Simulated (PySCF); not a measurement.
# C4H9NO2: runs on many settings, part 2 of 2

PySCF 2.14.0. Atoms count from 0. Earlier steps stand in the parts before.

### Step 4. Ultraviolet spectrum: PBE0/cc-pVDZ

Job settings and geometry (Å):

```
{"job": {"kind": "uv", "xc": "PBE0", "basis": "cc-pVDZ", "nstates": 25, "ntriplets": 5, "tda": false, "scf": {"level_shift": 0.1}}, "charge": 0, "multiplicity": 1}
C     -1.821151     1.187497     0.679378
O     -1.342590     0.376759    -0.375085
C     -1.116635    -0.947808     0.000507
O     -0.086572    -1.126342     0.922118
C      1.229208    -1.073136     0.407972
C      1.706020     0.302082     0.034968
N      2.894177     0.627013     0.267195
H     -1.968529     2.180345     0.260281
H     -1.098799     1.231746     1.500134
H     -2.771977     0.800212     1.061651
H     -2.011568    -1.367082     0.487747
H     -0.911776    -1.484753    -0.937851
H      1.304395    -1.709730    -0.489206
H      1.875366    -1.484066     1.186423
H      0.952275     0.934426    -0.447276
H      3.160557     1.561779    -0.035400
```

Method: TDDFT PBE0/cc-pVDZ, vertical, gas phase, core orbitals frozen in the response.

What it wrote:

```text
final grid: 126592 points
cycle   1  E = -362.4734917767  dE =  9.727e-01  |g| = 7.807e-01  |ddm| = 6.943e+00
cycle   2  E = -362.4272059418  dE =  4.629e-02  |g| = 9.503e-01  |ddm| = 2.106e+00
cycle   3  E = -362.5934494340  dE = -1.662e-01  |g| = 8.595e-02  |ddm| = 1.021e+00
cycle   4  E = -362.5948617617  dE = -1.412e-03  |g| = 2.818e-02  |ddm| = 1.436e-01
cycle   5  E = -362.5950322611  dE = -1.705e-04  |g| = 7.999e-03  |ddm| = 4.637e-02
cycle   6  E = -362.5950439995  dE = -1.174e-05  |g| = 2.721e-03  |ddm| = 1.237e-02
cycle   7  E = -362.5950455709  dE = -1.571e-06  |g| = 6.374e-04  |ddm| = 3.984e-03
cycle   8  E = -362.5950456532  dE = -8.226e-08  |g| = 1.553e-04  |ddm| = 9.457e-04
cycle   9  E = -362.5950456585  dE = -5.298e-09  |g| = 4.310e-05  |ddm| = 2.637e-04
cycle  10  E = -362.5950456589  dE = -3.689e-10  |g| = 1.795e-05  |ddm| = 7.330e-05
level shift removed, Fock matrix diagonalised once more
converged SCF energy = -362.5950456589

Static polarisability (au): isotropic 57.211, principal 43.755 57.118 70.759

Singlet excitations
state   eV       nm        f      main configurations
  1   5.1663    240.0   0.00234   H->L 0.95
  2   6.8603    180.7   0.00222   H-2->L 0.67, H-1->L 0.27
  3   6.9994    177.1   0.00461   H-1->L 0.70, H-2->L 0.29
  4   7.6895    161.2   0.03463   H-3->L 0.81, H-4->L 0.11
  5   7.8430    158.1   0.04919   H->L+1 0.45, H->L+2 0.35, H->L+3 0.11
  6   8.2225    150.8   0.00337   H->L+2 0.57, H->L+1 0.33
  7   8.4868    146.1   0.02706   H->L+3 0.63, H-1->L+1 0.21
  8   8.6314    143.6   0.12286   H-4->L 0.66
  9   8.8258    140.5   0.07201   H-1->L+1 0.64, H->L+3 0.14
 10   9.1226    135.9   0.03952   H-1->L+2 0.72, H-1->L+3 0.14
 11   9.1914    134.9   0.03984   H->L+4 0.41, H->L+5 0.16, H-1->L+2 0.10
 12   9.2034    134.7   0.05343   H-5->L 0.58, H-2->L+2 0.12
 13   9.2288    134.3   0.01377   H-2->L+1 0.50, H->L+5 0.18, H->L+4 0.09
 14   9.3183    133.1   0.02226   H-2->L+2 0.40, H->L+5 0.24, H-2->L+1 0.14
 15   9.3383    132.8   0.01121   H-2->L+2 0.26, H->L+5 0.20, H-3->L+1 0.11
 16   9.3603    132.5   0.02888   H-3->L+1 0.21, H-1->L+3 0.18, H-2->L+1 0.13
 17   9.4595    131.1   0.00076   H-3->L+1 0.42, H-1->L+3 0.31
 18   9.5656    129.6   0.08656   H-3->L+2 0.56, H->L+6 0.12, H-4->L+1 0.09
 19   9.6124    129.0   0.05397   H->L+6 0.41, H-2->L+3 0.10
 20   9.6595    128.4   0.01766   H-2->L+3 0.46, H-6->L 0.20, H->L+6 0.09
 21   9.7096    127.7   0.04064   H-6->L 0.55, H-1->L+4 0.12, H-2->L+3 0.12
 22   9.8042    126.5   0.03049   H-1->L+4 0.38, H-2->L+3 0.15, H->L+6 0.08
 23   9.8548    125.8   0.02148   H-3->L+3 0.51, H-4->L+1 0.23, H-3->L+2 0.12
 24   9.9708    124.3   0.03646   H-1->L+4 0.23, H->L+7 0.22, H-1->L+5 0.21
 25  10.0893    122.9   0.01672   H->L+7 0.43, H-1->L+5 0.18, H->L+6 0.09

Triplet excitations (Tamm-Dancoff, eV): 4.2600 5.1749 6.5515 6.9228 7.2680
```

Wall time 39 s (1 thread of Arm Neoverse V1, shared host); peak memory 0.7 GiB.

Frontier orbitals and where they lie:

```tsv
orbital	eV	atoms
HOMO−3	-8.53	O3 22 %, N6 21 %, O1 14 %
HOMO−2	-8.25	O3 54 %, N6 15 %, O1 10 %
HOMO−1	-7.92	O1 55 %, C0 10 %, N6 7 %
HOMO	-7.02	N6 52 %, C5 11 %, O3 9 %
LUMO	0.14	C5 46 %, N6 36 %, C4 5 %
LUMO+1	2.14	H9 14 %, H7 12 %, H15 12 %
LUMO+2	2.42	H15 22 %, H11 15 %, C4 10 %
```

With each of the 25 states as a Gaussian band of 0.4 eV half-width at 1/e, the curve within the window shown has maxima at 158 nm (ε 3,500), 131 nm (ε 14,000) L/(mol cm). Beyond the last state computed it falls off for lack of states. The curve at chosen wavelengths:

```json
{"nm": "119", "ε (L/mol/cm)": "1393"}
{"nm": "125", "ε (L/mol/cm)": "9635"}
{"nm": "131", "ε (L/mol/cm)": "14363"}
{"nm": "137", "ε (L/mol/cm)": "11800"}
{"nm": "143", "ε (L/mol/cm)": "9574"}
{"nm": "149", "ε (L/mol/cm)": "4792"}
{"nm": "155", "ε (L/mol/cm)": "3297"}
{"nm": "162", "ε (L/mol/cm)": "2963"}
{"nm": "168", "ε (L/mol/cm)": "1306"}
{"nm": "174", "ε (L/mol/cm)": "478"}
{"nm": "180", "ε (L/mol/cm)": "287"}
{"nm": "186", "ε (L/mol/cm)": "159"}
{"nm": "192", "ε (L/mol/cm)": "58"}
{"nm": "198", "ε (L/mol/cm)": "15"}
{"nm": "204", "ε (L/mol/cm)": "3"}
{"nm": "210", "ε (L/mol/cm)": "4"}
{"nm": "216", "ε (L/mol/cm)": "13"}
{"nm": "222", "ε (L/mol/cm)": "33"}
{"nm": "228", "ε (L/mol/cm)": "61"}
{"nm": "235", "ε (L/mol/cm)": "89"}
{"nm": "241", "ε (L/mol/cm)": "94"}
{"nm": "247", "ε (L/mol/cm)": "82"}
{"nm": "253", "ε (L/mol/cm)": "60"}
{"nm": "259", "ε (L/mol/cm)": "37"}
{"nm": "265", "ε (L/mol/cm)": "21"}
{"nm": "271", "ε (L/mol/cm)": "10"}
```

Leading natural transition orbitals of singlet state 8: the hole lies on N6 22 %; O1 18 %; C5 12 %; the particle on C5 35 %; N6 32 %; H14 9 %.

Leading natural transition orbitals of singlet state 1: the hole lies on N6 56 %; H14, H15 about 11 % each; C4, C5 about 6 % each; the particle on C5 38 %; N6 35 %; H14 9 %.

Ground-state properties from the same run:

```tsv
property	computed
dipole moment (D)	1.72
polarisability (Å³)	8.48
HOMO–LUMO gap (eV)	7.17
−ε(HOMO) (eV)	7.02
```

The fields below are evaluated on a grid from the run's orbitals.

Frontier orbitals at PBE0/cc-pVDZ, with the share of their density that lies nearest to each atom:

```tsv
orbital	energy (eV)	lies on
HOMO	-7.02	N6 47 %; H14, H15 about 9 % each; O3 9 %
LUMO	0.15	C5 37 %; N6 34 %; H14 9 %
```

ELF in a plane through or near 6 of the atoms.

Ten even steps from '0' (0.00) to '9' (1.00):
```
0000000000000000000000000000
0000000000000000000000000000
0000000000000000000000000000
0000036500000000027862000000
0000389940000000189998100000
0000499950013000199999200000
0000279831499300059996000000
0000256654899301236762000000
0001466784699106776432210000
0001466773475018747412310000
0000122235640015876300000000
0000000014641024462100000000
0000000179981145345310000000
0000000599991158678861000000
0000000499970036536750000000
0000000158820012101210000000
0000000001100000000000000000
0000000000000000000000000000
0000000000000000000000000000
0000000000000000000000000000
```
The map spans 11.1 Å across and 9.1 Å up, centred on the molecule. Atoms in the plane (x, y in Å): O1 (1.3, 0.1), C2 (1.0, -1.1), H7 (2.2, 1.9), H12 (-1.6, -1.6), H14 (-0.9, 1.0), H15 (-3.0, 1.9).

On the surface of density 0.002 e/bohr³ the electrostatic potential runs from -1.69 V near N6 to 1.24 V near H15.

### Step 5. Ultraviolet spectrum: BP86/pcSseg-0

Same as in step 4 but for these lines:

```diff
@@ -1,2 +1,2 @@
-{"job": {"kind": "uv", "xc": "PBE0", "basis": "cc-pVDZ", "nstates": 25, "ntriplets": 5, "tda": false, "scf": {"level_shift": 0.1}}, "charge": 0, "multiplicity": 1}
+{"job": {"kind": "uv", "xc": "BP86", "basis": "pcSseg-0", "nstates": 3, "ntriplets": 0, "tda": true}, "charge": 0, "multiplicity": 1}
 C     -1.821151     1.187497     0.679378
```

Method: TDA BP86/pcSseg-0, vertical, gas phase, core orbitals frozen in the response.

What it wrote:

```text
coarse grid: 13160 points
cycle   1  E = -362.1146299055  dE =  7.824e-01  |g| = 7.615e-01  |ddm| = 3.918e+00
cycle   2  E = -361.8221802101  dE =  2.924e-01  |g| = 1.445e+00  |ddm| = 2.682e+00
cycle   3  E = -362.2185770473  dE = -3.964e-01  |g| = 1.972e-01  |ddm| = 1.805e+00
cycle   4  E = -362.2261471914  dE = -7.570e-03  |g| = 9.601e-02  |ddm| = 2.767e-01
cycle   5  E = -362.2281036711  dE = -1.956e-03  |g| = 2.693e-02  |ddm| = 1.329e-01
cycle   6  E = -362.2282682947  dE = -1.646e-04  |g| = 2.987e-03  |ddm| = 3.324e-02
cycle   7  E = -362.2282707578  dE = -2.463e-06  |g| = 1.738e-03  |ddm| = 4.876e-03
final grid: 126592 points
cycle   8  E = -362.1529406415  dE = -3.683e-05  |g| = 4.632e-03  |ddm| = 2.920e-02
cycle   9  E = -362.1529349204  dE =  5.721e-06  |g| = 6.630e-03  |ddm| = 1.086e-02
cycle  10  E = -362.1529458323  dE = -1.091e-05  |g| = 5.849e-04  |ddm| = 6.214e-03
cycle  11  E = -362.1529458834  dE = -5.106e-08  |g| = 2.343e-04  |ddm| = 8.502e-04
cycle  12  E = -362.1529458932  dE = -9.855e-09  |g| = 6.061e-05  |ddm| = 2.924e-04
cycle  13  E = -362.1529458939  dE = -6.537e-10  |g| = 1.923e-05  |ddm| = 8.045e-05
converged SCF energy = -362.1529458939

Static polarisability (au): isotropic 53.144, principal 39.506 52.769 67.158

Singlet excitations
state   eV       nm        f      main configurations
  1   4.6791    265.0   0.00507   H->L 0.90, H-1->L 0.08
  2   5.2675    235.4   0.00596   H-1->L 0.88
  3   5.5760    222.4   0.00356   H-2->L 0.94
```

It took 8.5 s on 1 thread of Arm Neoverse V1, shared host; peak memory 0.49 GiB.

Key values: HOMO -5.42 eV, LUMO -1.22 eV; lowest singlet 4.68 eV.

### Step 6. Shielding tensors: X3LYP/def2-SVP

Same as in step 5 but for these lines:

```diff
@@ -1,2 +1,2 @@
-{"job": {"kind": "uv", "xc": "BP86", "basis": "pcSseg-0", "nstates": 3, "ntriplets": 0, "tda": true}, "charge": 0, "multiplicity": 1}
+{"job": {"kind": "nmr", "xc": "X3LYP", "basis": "def2-SVP", "pop": false, "gauge": [0, 0, 50], "scf": {"max_cycle": 78}}, "charge": 0, "multiplicity": 1}
 C     -1.821151     1.187497     0.679378
```

Level: common gauge origin X3LYP/def2-SVP NMR shielding, non-relativistic, gas phase.

What it wrote:

```text
final grid: 126592 points
cycle   1  E = -362.4376029406  dE =  8.667e-01  |g| = 7.965e-01  |ddm| = 4.046e+00
cycle   2  E = -362.2782757056  dE =  1.593e-01  |g| = 1.205e+00  |ddm| = 1.945e+00
cycle   3  E = -362.5567147143  dE = -2.784e-01  |g| = 1.218e-01  |ddm| = 1.228e+00
cycle   4  E = -362.5590501190  dE = -2.335e-03  |g| = 7.566e-02  |ddm| = 1.604e-01
cycle   5  E = -362.5602774178  dE = -1.227e-03  |g| = 1.357e-02  |ddm| = 7.845e-02
cycle   6  E = -362.5603152129  dE = -3.780e-05  |g| = 4.285e-03  |ddm| = 1.828e-02
cycle   7  E = -362.5603193479  dE = -4.135e-06  |g| = 5.168e-04  |ddm| = 4.747e-03
cycle   8  E = -362.5603194021  dE = -5.424e-08  |g| = 1.956e-04  |ddm| = 6.472e-04
cycle   9  E = -362.5603194107  dE = -8.516e-09  |g| = 4.286e-05  |ddm| = 2.167e-04
cycle  10  E = -362.5603194111  dE = -4.256e-10  |g| = 7.351e-06  |ddm| = 5.684e-05
converged SCF energy = -362.5603194111

GIAO shielding tensors (ppm)
atom      isotropic    diamagn.    paramagn.     s11        s22        s33       span
  0 C      676.354    1645.203    -968.849   -140.718    881.342   1288.437   1429.155
  1 O       41.336   -1529.223    1570.559   -942.728    179.550    887.186   1829.913
  2 C     -234.416    -478.182     243.766  -1056.483   -350.100    703.336   1759.819
  3 O      618.049    2713.187   -2095.138   -115.483    257.592   1712.037   1827.520
  4 C       66.347     344.914    -278.567   -515.344     60.056    654.329   1169.673
  5 C      -99.526    -296.724     197.198   -331.672   -168.639    201.734    533.406
  6 N      113.166     702.960    -589.794   -719.357     62.686    996.170   1715.527
  7 H     -183.518    -793.151     609.633  -1073.741   -324.341    847.528   1921.270
  8 H     1061.053    3480.549   -2419.496    -29.969   1539.128   1674.000   1703.969
  9 H      559.516    1715.568   -1156.052   -514.231    827.347   1365.431   1879.662
 10 H      363.647    1272.816    -909.168   -816.727    539.936   1367.733   2184.459
 11 H    -1080.133   -3641.157    2561.023  -1851.207  -1694.514    305.321   2156.528
 12 H     -848.245   -2940.696    2092.451  -1607.910  -1324.532    387.706   1995.616
 13 H      815.339    2715.036   -1899.697   -389.101   1191.816   1643.300   2032.401
 14 H     -572.651   -1867.225    1294.574  -1117.696   -991.416    391.159   1508.855
 15 H     -303.439   -1109.356     805.917  -1273.207   -479.633    842.524   2115.731
```

Wall time 13 s (1 thread of Arm Neoverse V1, shared host); peak memory 0.84 GiB.

It converged, yet the result is unsound: a common gauge origin replaces GIAOs, so the shieldings depend on where the origin lies.

### Step 7. Run by run: spin-spin couplings

Couplings (Hz), each a mean over the pairs like the one named, with basis size and wall time:

```tsv
run	C5–H14	C2–H10	C4–H12	C0–H7	C4–C5	N6–H15	C2–O3	functions	time
CAM-B3LYP/6-311G**	150.3	148.6	133.3	131.7	51.0	-48.3	26.3	180	40 s
LC-wPBE/Sadlej pVTZ	137.7	135.9	118.5	117.8	43.5	-41.5	28.2	249	76 s
```

### Step 8. Side by side: electronic excitations

Excitations and ground-state properties, with basis size and wall time:

```tsv
run	lowest singlet (eV)	brightest (eV)	f	gap (eV)	α (Å³)	μ (D)	functions	time
PBE0/cc-pVDZ	5.17	8.63	0.123	7.17	8.48	1.72	143	39 s
BP86/pcSseg-0	4.68	5.27	0.006	4.20	7.88	1.98	81	8.5 s
```

### Step 9. What came out

This closing draws on all 2 parts.

```
                                                                  quantity                                            value
                        largest coupling of the table (CAM-B3LYP/6-311G**)                         1J(C,H) C5–H14, 150.3 Hz
                                             lowest singlet (PBE0/cc-pVDZ)                      5.17 eV (240 nm), f = 0.002
                                  brightest single state of those computed                      state 8, 8.63 eV, f = 0.123
                                                            lowest triplet                                          4.26 eV
potential on the surface of density 0.002 e/bohr³, 1st and 99th percentile                               -1.69 V and 1.24 V
                                  range of J(C5,H14), mean over like pairs                                137.7 to 150.3 Hz
                                               range of the lowest singlet                                  4.68 to 5.17 eV
                                             property runs in this session  5, of which 0 failed and 1 gave unsound results
```

Single values in the summary come from the first sound run of each kind (CAM-B3LYP/6-311G**; PBE0/cc-pVDZ), which need not be the best level. In the run at CAM-B3LYP/6-311G**, the largest coupling of the table is C5–H14, 150.3 Hz, of which the Fermi-contact term gives 149.9 Hz. Couplings across rotatable bonds belong to this one conformer; where others are populated, the observed values are averages. The lowest singlet, at 5.17 eV, is HOMO→LUMO 0.95 and is weak; of the 25 states computed, the strongest absorption comes from state 8 at 8.63 eV. The lowest triplet lies 0.91 eV below the lowest singlet (triplets in Tamm-Dancoff, singlets in full TDDFT). At PBE0/cc-pVDZ, states above −ε(HOMO) (7.02 eV) lie where TDDFT describes them poorly and they hang on the basis; the brightest is among them. The basis of PBE0/cc-pVDZ has no diffuse functions, so Rydberg states are missing and the high states are unreliable. The coupling C5–H14, as a mean over pairs of its kind, runs from 137.7 Hz (LC-wPBE/Sadlej pVTZ) to 150.3 Hz (CAM-B3LYP/6-311G**). The lowest singlet runs from 4.68 eV (BP86/pcSseg-0) to 5.17 eV (PBE0/cc-pVDZ), while the orbital gap spans 4.20 to 7.17 eV. Some runs use the Tamm-Dancoff approximation and others full TDDFT, which shifts states apart from functional and basis. The lowest state need not be the same one in every run. The runs solved for a few states only, so the brightest column depends on that window. Couplings from bases without tight functions are rough.
